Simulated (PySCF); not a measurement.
# CsH: spin, charge, geometry and surroundings

How does CsH answer to another spin, charge, distance or environment?

Method: each script names its method and basis; program: PySCF 2.14.0.

2 further runs of the same task are left out: 2 that didn't finish.

### Step 1. The system as given

CsH: 2 atoms, charge 0, spin multiplicity 1.

Bond lengths: Cs1–H2 2.525 Å.

### Step 2. The run that the others are compared with

input.py

```python
from pyscf import gto, scf, mp

mol = gto.M(
    atom='Cs 0 0 0; H 0 0 2.525',
    basis='crenbl',
    ecp={'Cs': 'crenbl'},
    charge=0,
    spin=0,
    verbose=4,
)
mf = scf.UHF(mol)
mf.kernel()
mp.MP2(mf).kernel()
mf.dip_moment()
print('orbital energies (hartree):', [e[max(0, n-3):n+3].round(4) for e, n in zip(mf.mo_energy, mol.nelec)])
```

Started as:

```console
$ OMP_NUM_THREADS=1 python input.py
```

Its log is not repeated here.

Base result: E(SCF) = -20.390297 Eh, 9 cycles, E(MP2) − E(SCF) = -0.14106 Eh, μ = 9.32 D (of the SCF density).

The bond length is a typed value, not an optimised one.

### Step 3. Electric field 0.001 a.u.

Run 1 changes electric field: none → 0.001 a.u.

Changes to input.py since step 2:

```diff
@@ -11,2 +11,7 @@
 mf = scf.UHF(mol)
+field = 0.001  # electric field along z, atomic units
+h = mf.get_hcore() + field*mol.intor('int1e_r')[2]
+mf.get_hcore = lambda *args: h
+e_nuc = mol.energy_nuc() - field*mol.atom_charges() @ mol.atom_coords()[:, 2]
+mf.energy_nuc = lambda *args: e_nuc
 mf.kernel()
```

Started as:

```console
$ OMP_NUM_THREADS=1 python input.py
```

Output:

```text
PySCF version 2.14.0

[INPUT] verbose = 4
[INPUT] num. atoms = 2
[INPUT] num. electrons = 10
[INPUT] charge = 0
[INPUT] spin (= nelec alpha-beta = 2S) = 0
[INPUT] symmetry False subgroup None
[INPUT] Mole.unit = angstrom
[INPUT] Symbol           X                Y                Z      unit          X                Y                Z       unit  Magmom
[INPUT]  1 Cs     0.000000000000   0.000000000000   0.000000000000 AA    0.000000000000   0.000000000000   0.000000000000 Bohr   0.0
[INPUT]  2 H      0.000000000000   0.000000000000   2.525000000000 AA    0.000000000000   0.000000000000   4.771558464527 Bohr   0.0

nuclear repulsion = 1.88617619733861
number of shells = 18
number of NR pGTOs = 44
number of NR cGTOs = 44
basis = crenbl
ecp = {'Cs': 'crenbl'}

******** <class 'pyscf.scf.uhf.UHF'> ********
method = UHF
initial guess = minao
damping factor = 0
level_shift factor = 0
DIIS = <class 'pyscf.scf.diis.CDIIS'>
diis_start_cycle = 1
diis_space = 8
diis_damp = 0
SCF conv_tol = 1e-09
SCF conv_tol_grad = None
SCF max_cycles = 50
direct_scf = True
direct_scf_tol = 1e-13
number electrons alpha = 5  beta = 5
Set gradient conv threshold to 3.16228e-05
init E= -13.8674192597745
[... the frontier-level lines of each cycle are left out ...]
cycle= 1 E= -20.3503763981043  delta_E= -6.48  |g|= 0.404  |ddm|= 11.2
cycle= 2 E= -20.3852712429697  delta_E= -0.0349  |g|= 0.044  |ddm|= 0.368
cycle= 3 E= -20.3864803413633  delta_E= -0.00121  |g|= 0.0136  |ddm|= 0.119
cycle= 4 E= -20.3866378300057  delta_E= -0.000157  |g|= 0.0022  |ddm|= 0.0238
cycle= 5 E= -20.3866606932352  delta_E= -2.29e-05  |g|= 0.00054  |ddm|= 0.0159
cycle= 6 E= -20.3866624661575  delta_E= -1.77e-06  |g|= 0.000152  |ddm|= 0.00518
cycle= 7 E= -20.3866625920452  delta_E= -1.26e-07  |g|= 3.09e-05  |ddm|= 0.00178
cycle= 8 E= -20.3866625963079  delta_E= -4.26e-09  |g|= 8.53e-06  |ddm|= 0.00038
cycle= 9 E= -20.3866625966442  delta_E= -3.36e-10  |g|= 5.22e-06  |ddm|= 5.78e-05
Extra cycle  E= -20.3866625967384  delta_E= -9.42e-11  |g|= 4.52e-06  |ddm|= 1.77e-05
converged SCF energy = -20.3866625967384  <S^2> = 1.2839746e-08  2S+1 = 1

******** <class 'pyscf.mp.ump2.UMP2'> ********
nocc = (np.int64(5), np.int64(5)), nmo = (44, 44)
E(UMP2) = -20.5279128784327  E_corr = -0.141250281694351
E(SCS-UMP2) = -20.5250315089385  E_corr = -0.138368912200097
E_corr(same-spin) = -0.0359208759612969
E_corr(oppo-spin) = -0.105329405733054
Dipole moment(X, Y, Z, Debye): -0.00000,  0.00000, -9.15494
orbital energies (hartree): [array([-0.662 , -0.6546, -0.221 , -0.004 ,  0.0165,  0.0165]), array([-0.662 , -0.6546, -0.221 , -0.004 ,  0.0165,  0.0165])]
```

It took 0.47 s on 1 thread of AMD EPYC 9R45, shared host.

This run: E(SCF) = -20.386663 Eh (+0.0989 eV from the base), 9 cycles, E(MP2) − E(SCF) = -0.14125 Eh, μ = 9.15 D (of the SCF density).

### Step 4. Charge -1 (doublet)

Run 2 changes charge: 0 → -1; spin (2S): 0 → 1.

Changes to input.py since step 2:

```diff
@@ -6,4 +6,4 @@
     ecp={'Cs': 'crenbl'},
-    charge=0,
-    spin=0,
+    charge=-1,
+    spin=1,
     verbose=4,
```

Started as:

```console
$ OMP_NUM_THREADS=1 python input.py
```

Output:

```text
PySCF version 2.14.0

[INPUT] verbose = 4
[INPUT] num. atoms = 2
[INPUT] num. electrons = 11
[INPUT] charge = -1
[INPUT] spin (= nelec alpha-beta = 2S) = 1
[INPUT] symmetry False subgroup None
[INPUT] Mole.unit = angstrom
[INPUT] Symbol           X                Y                Z      unit          X                Y                Z       unit  Magmom
[INPUT]  1 Cs     0.000000000000   0.000000000000   0.000000000000 AA    0.000000000000   0.000000000000   0.000000000000 Bohr   0.0
[INPUT]  2 H      0.000000000000   0.000000000000   2.525000000000 AA    0.000000000000   0.000000000000   4.771558464527 Bohr   0.0

nuclear repulsion = 1.88617619733861
number of shells = 18
number of NR pGTOs = 44
number of NR cGTOs = 44
basis = crenbl
ecp = {'Cs': 'crenbl'}

******** <class 'pyscf.scf.uhf.UHF'> ********
method = UHF
initial guess = minao
damping factor = 0
level_shift factor = 0
DIIS = <class 'pyscf.scf.diis.CDIIS'>
diis_start_cycle = 1
diis_space = 8
diis_damp = 0
SCF conv_tol = 1e-09
SCF conv_tol_grad = None
SCF max_cycles = 50
direct_scf = True
direct_scf_tol = 1e-13
number electrons alpha = 6  beta = 5
Set gradient conv threshold to 3.16228e-05
init E= -13.8763597313032
[... the frontier-level lines of each cycle are left out ...]

cycle= 1 E= -20.3314764228217  delta_E= -6.46  |g|= 0.407  |ddm|= 10.9
cycle= 2 E= -20.3835502442866  delta_E= -0.0521  |g|= 0.0504  |ddm|= 1.25
cycle= 3 E= -20.3887344022413  delta_E= -0.00518  |g|= 0.0186  |ddm|= 0.673
cycle= 4 E= -20.3902696794466  delta_E= -0.00154  |g|= 0.00947  |ddm|= 0.271
cycle= 5 E= -20.3916573149915  delta_E= -0.00139  |g|= 0.00412  |ddm|= 0.399
cycle= 6 E= -20.3919976418809  delta_E= -0.00034  |g|= 0.00147  |ddm|= 0.209
cycle= 7 E= -20.3920297600769  delta_E= -3.21e-05  |g|= 0.000815  |ddm|= 0.075
cycle= 8 E= -20.3920347086513  delta_E= -4.95e-06  |g|= 0.000561  |ddm|= 0.0237
cycle= 9 E= -20.3920380229176  delta_E= -3.31e-06  |g|= 0.0003  |ddm|= 0.0125
cycle= 10 E= -20.3920390850329  delta_E= -1.06e-06  |g|= 0.00012  |ddm|= 0.00567
cycle= 11 E= -20.3920392471474  delta_E= -1.62e-07  |g|= 3.13e-05  |ddm|= 0.00565
cycle= 12 E= -20.3920392550073  delta_E= -7.86e-09  |g|= 7.24e-06  |ddm|= 0.00141
cycle= 13 E= -20.3920392554934  delta_E= -4.86e-10  |g|= 2.28e-06  |ddm|= 0.000307
Extra cycle  E= -20.3920392555194  delta_E= -2.6e-11  |g|= 1.24e-06  |ddm|= 5.28e-05
converged SCF energy = -20.3920392555194  <S^2> = 0.75088756  2S+1 = 2.0008874

******** <class 'pyscf.mp.ump2.UMP2'> ********
nocc = (np.int64(6), np.int64(5)), nmo = (44, 44)
E(UMP2) = -20.5363320388672  E_corr = -0.14429278334782
E(SCS-UMP2) = -20.5326840195213  E_corr = -0.14064476400191
E_corr(same-spin) = -0.0375075877101621
E_corr(oppo-spin) = -0.106785195637658

WARN: System has nonzero charge -1; the dipole moment is origin-dependent.
Location of origin: [0. 0. 0.]

Dipole moment(X, Y, Z, Debye): -0.00000, -0.00000,  1.13908
orbital energies (hartree): [array([-0.527 , -0.1272, -0.0037,  0.0948,  0.0948,  0.1182]), array([-0.5327, -0.525 , -0.1186,  0.1062,  0.1062,  0.1188])]
```

Run time: 0.52 s. Hardware: 1 thread of AMD EPYC 9R45, shared host.

This run: E(SCF) = -20.392039 Eh (-0.0474 eV from the base), 13 cycles, E(MP2) − E(SCF) = -0.14429 Eh, ⟨S²⟩ = 0.751.

The dipole of an ion depends on the origin.

### Step 5. Bond 3.156 Å

Run 3 changes bond length: 2.525 Å → 3.156 Å.

Changes to input.py since step 2:

```diff
@@ -3,3 +3,3 @@
 mol = gto.M(
-    atom='Cs 0 0 0; H 0 0 2.525',
+    atom='Cs 0 0 0; H 0 0 3.156',
     basis='crenbl',
```

Started as:

```console
$ OMP_NUM_THREADS=1 python input.py
```

Output:

```text
PySCF version 2.14.0

[INPUT] verbose = 4
[INPUT] num. atoms = 2
[INPUT] num. electrons = 10
[INPUT] charge = 0
[INPUT] spin (= nelec alpha-beta = 2S) = 0
[INPUT] symmetry False subgroup None
[INPUT] Mole.unit = angstrom
[INPUT] Symbol           X                Y                Z      unit          X                Y                Z       unit  Magmom
[INPUT]  1 Cs     0.000000000000   0.000000000000   0.000000000000 AA    0.000000000000   0.000000000000   0.000000000000 Bohr   0.0
[INPUT]  2 H      0.000000000000   0.000000000000   3.156000000000 AA    0.000000000000   0.000000000000   5.963975649127 Bohr   0.0

nuclear repulsion = 1.50906048741445
number of shells = 18
number of NR pGTOs = 44
number of NR cGTOs = 44
basis = crenbl
ecp = {'Cs': 'crenbl'}

******** <class 'pyscf.scf.uhf.UHF'> ********
method = UHF
initial guess = minao
damping factor = 0
level_shift factor = 0
DIIS = <class 'pyscf.scf.diis.CDIIS'>
diis_start_cycle = 1
diis_space = 8
diis_damp = 0
SCF conv_tol = 1e-09
SCF conv_tol_grad = None
SCF max_cycles = 50
direct_scf = True
direct_scf_tol = 1e-13
number electrons alpha = 5  beta = 5
Set gradient conv threshold to 3.16228e-05
init E= -13.8517241827545
[... the frontier-level lines of each cycle are left out ...]
cycle= 1 E= -20.3441076367068  delta_E= -6.49  |g|=  0.4  |ddm|= 11.3
cycle= 2 E= -20.3798767436133  delta_E= -0.0358  |g|= 0.0348  |ddm|= 0.374
cycle= 3 E= -20.3807792521784  delta_E= -0.000903  |g|= 0.00954  |ddm|= 0.0981
cycle= 4 E= -20.3808869286562  delta_E= -0.000108  |g|= 0.00218  |ddm|= 0.0222
cycle= 5 E= -20.3809115486509  delta_E= -2.46e-05  |g|= 0.000516  |ddm|= 0.0157
cycle= 6 E= -20.3809134388537  delta_E= -1.89e-06  |g|= 0.00014  |ddm|= 0.00463
cycle= 7 E= -20.3809135629818  delta_E= -1.24e-07  |g|= 2.76e-05  |ddm|= 0.00145
cycle= 8 E= -20.3809135668315  delta_E= -3.85e-09  |g|= 9.53e-06  |ddm|= 0.00028
cycle= 9 E= -20.3809135673619  delta_E= -5.3e-10  |g|= 8.15e-06  |ddm|= 5.54e-05
Extra cycle  E= -20.3809135676401  delta_E= -2.78e-10  |g|= 7.84e-06  |ddm|= 2.72e-05
converged SCF energy = -20.3809135676401  <S^2> = 5.0329803e-07  2S+1 = 1.000001

******** <class 'pyscf.mp.ump2.UMP2'> ********
nocc = (np.int64(5), np.int64(5)), nmo = (44, 44)
E(UMP2) = -20.5206121074591  E_corr = -0.139698539819049
E(SCS-UMP2) = -20.5182831631934  E_corr = -0.137369595553327
E_corr(same-spin) = -0.0349253679571516
E_corr(oppo-spin) = -0.104773171861897
Dipole moment(X, Y, Z, Debye):  0.00000, -0.00000, -12.14747
orbital energies (hartree): [array([-0.6897, -0.6806, -0.2067, -0.0092,  0.0134,  0.0134]), array([-0.6897, -0.6806, -0.2065, -0.0092,  0.0134,  0.0134])]
```

Wall time 0.46 s (1 thread of AMD EPYC 9R45, shared host).

This run: E(SCF) = -20.380914 Eh (+0.2553 eV from the base), 9 cycles, E(MP2) − E(SCF) = -0.13970 Eh, μ = 12.15 D (of the SCF density).


### Step 6. Quintet

Run 4 changes spin (2S): 0 → 4.

Changes to input.py since step 2:

```diff
@@ -7,3 +7,3 @@
     charge=0,
-    spin=0,
+    spin=4,
     verbose=4,
```

Started as:

```console
$ OMP_NUM_THREADS=1 python input.py
```

Output:

```text
PySCF version 2.14.0

[INPUT] verbose = 4
[INPUT] num. atoms = 2
[INPUT] num. electrons = 10
[INPUT] charge = 0
[INPUT] spin (= nelec alpha-beta = 2S) = 4
[INPUT] symmetry False subgroup None
[INPUT] Mole.unit = angstrom
[INPUT] Symbol           X                Y                Z      unit          X                Y                Z       unit  Magmom
[INPUT]  1 Cs     0.000000000000   0.000000000000   0.000000000000 AA    0.000000000000   0.000000000000   0.000000000000 Bohr   0.0
[INPUT]  2 H      0.000000000000   0.000000000000   2.525000000000 AA    0.000000000000   0.000000000000   4.771558464527 Bohr   0.0

nuclear repulsion = 1.88617619733861
number of shells = 18
number of NR pGTOs = 44
number of NR cGTOs = 44
basis = crenbl
ecp = {'Cs': 'crenbl'}

******** <class 'pyscf.scf.uhf.UHF'> ********
method = UHF
initial guess = minao
damping factor = 0
level_shift factor = 0
DIIS = <class 'pyscf.scf.diis.CDIIS'>
diis_start_cycle = 1
diis_space = 8
diis_damp = 0
SCF conv_tol = 1e-09
SCF conv_tol_grad = None
SCF max_cycles = 50
direct_scf = True
direct_scf_tol = 1e-13
number electrons alpha = 7  beta = 3
Set gradient conv threshold to 3.16228e-05
init E= -13.8763597313032

[... the frontier-level lines of each cycle are left out ...]

cycle= 1 E= -19.752080618501  delta_E= -5.88  |g|= 0.439  |ddm|= 11.1

cycle= 2 E= -19.8364353684954  delta_E= -0.0844  |g|= 0.0548  |ddm|= 2.31

cycle= 3 E= -19.8457364265519  delta_E= -0.0093  |g|= 0.0227  |ddm|= 0.614

cycle= 4 E= -19.8490858935078  delta_E= -0.00335  |g|= 0.00982  |ddm|= 0.437

cycle= 5 E= -19.8499586247925  delta_E= -0.000873  |g|= 0.00714  |ddm|= 0.138

cycle= 6 E= -19.8507440882467  delta_E= -0.000785  |g|= 0.00481  |ddm|= 0.145

cycle= 7 E= -19.8512189934265  delta_E= -0.000475  |g|= 0.0029  |ddm|= 0.138

cycle= 8 E= -19.851410740578  delta_E= -0.000192  |g|= 0.00192  |ddm|= 0.0921

cycle= 9 E= -19.8515068605061  delta_E= -9.61e-05  |g|= 0.00124  |ddm|= 0.0558

cycle= 10 E= -19.8515579161871  delta_E= -5.11e-05  |g|= 0.000772  |ddm|= 0.047

cycle= 11 E= -19.8515744729247  delta_E= -1.66e-05  |g|= 0.000663  |ddm|= 0.0201

cycle= 12 E= -19.8515869559323  delta_E= -1.25e-05  |g|= 0.00058  |ddm|= 0.0149

cycle= 13 E= -19.8516205981641  delta_E= -3.36e-05  |g|= 0.000365  |ddm|= 0.0557

cycle= 14 E= -19.8516306195913  delta_E= -1e-05  |g|= 0.000244  |ddm|= 0.0335

cycle= 15 E= -19.8516328852438  delta_E= -2.27e-06  |g|= 9.72e-05  |ddm|= 0.0155

cycle= 16 E= -19.8516335382039  delta_E= -6.53e-07  |g|= 6.54e-05  |ddm|= 0.012

cycle= 17 E= -19.8516335908436  delta_E= -5.26e-08  |g|= 3.09e-05  |ddm|= 0.00208

cycle= 18 E= -19.851633599189  delta_E= -8.35e-09  |g|= 1.37e-05  |ddm|= 0.000649

cycle= 19 E= -19.8516336023173  delta_E= -3.13e-09  |g|= 7.72e-06  |ddm|= 0.000502

cycle= 20 E= -19.851633603553  delta_E= -1.24e-09  |g|= 4.38e-06  |ddm|= 0.000213

cycle= 21 E= -19.8516336038479  delta_E= -2.95e-10  |g|= 2.4e-06  |ddm|= 9.95e-05

Extra cycle  E= -19.8516336038899  delta_E= -4.2e-11  |g|= 1.92e-06  |ddm|= 1.77e-05
converged SCF energy = -19.8516336038899  <S^2> = 6.0058258  2S+1 = 5.0023298

******** <class 'pyscf.mp.ump2.UMP2'> ********
nocc = (np.int64(7), np.int64(3)), nmo = (44, 44)
E(UMP2) = -19.9628784437254  E_corr = -0.111244839835469
E(SCS-UMP2) = -19.9576222443754  E_corr = -0.105988640485493
E_corr(same-spin) = -0.0317367315196955
E_corr(oppo-spin) = -0.0795081083157731
Dipole moment(X, Y, Z, Debye):  0.00000, -0.00000, -2.44067
orbital energies (hartree): [array([-5.744e-01, -2.035e-01, -1.376e-01,  5.000e-04,  1.200e-03,
        1.190e-02]), array([-1.3848, -0.8112, -0.8095, -0.3914, -0.0292,  0.0048])]
```

It took 0.51 s on 1 thread of AMD EPYC 9R45, shared host.

Outcome: E(SCF) = -19.851634 Eh (+14.6578 eV from the base), E(MP2) − E(SCF) = -0.11124 Eh, ⟨S²⟩ = 6.006, μ = 2.44 D (of the SCF density).

This is not the lowest spin state: the same input with spin=0 ends 14.66 eV lower.

### Step 7. Comparison

| run | E(SCF) (hartree) | from base (eV) | cycles | gap, α spin (eV) | SCF dipole (D) | after the SCF |
| --- | --- | --- | --- | --- | --- | --- |
| base | -20.390297 | 0 | 9 | 6.11 | 9.32 | MP2 correlation -3.838 eV |
| electric field 0.001 a.u. | -20.386663 | +0.0989 | 9 | 5.90 | 9.15 | MP2 correlation -3.844 eV |
| charge -1 (doublet) | -20.392039 | -0.0474 | 13 | 2.68 | n/a | MP2 correlation -3.926 eV |
| bond 3.156 Å | -20.380914 | +0.2553 | 9 | 5.37 | 12.15 | MP2 correlation -3.801 eV |
| quintet | -19.851634 | +14.6578 | 21 | 3.76 | 2.44 | MP2 correlation -3.027 eV |

**Reading.** Of the runs whose energies can be compared, “quintet” moves the SCF energy most (+14.658 eV). At the SCF level, adding an electron (to the doublet) releases 0.05 eV at fixed geometry. The quintet solution found lies 14.66 eV above the base singlet at this geometry and level.
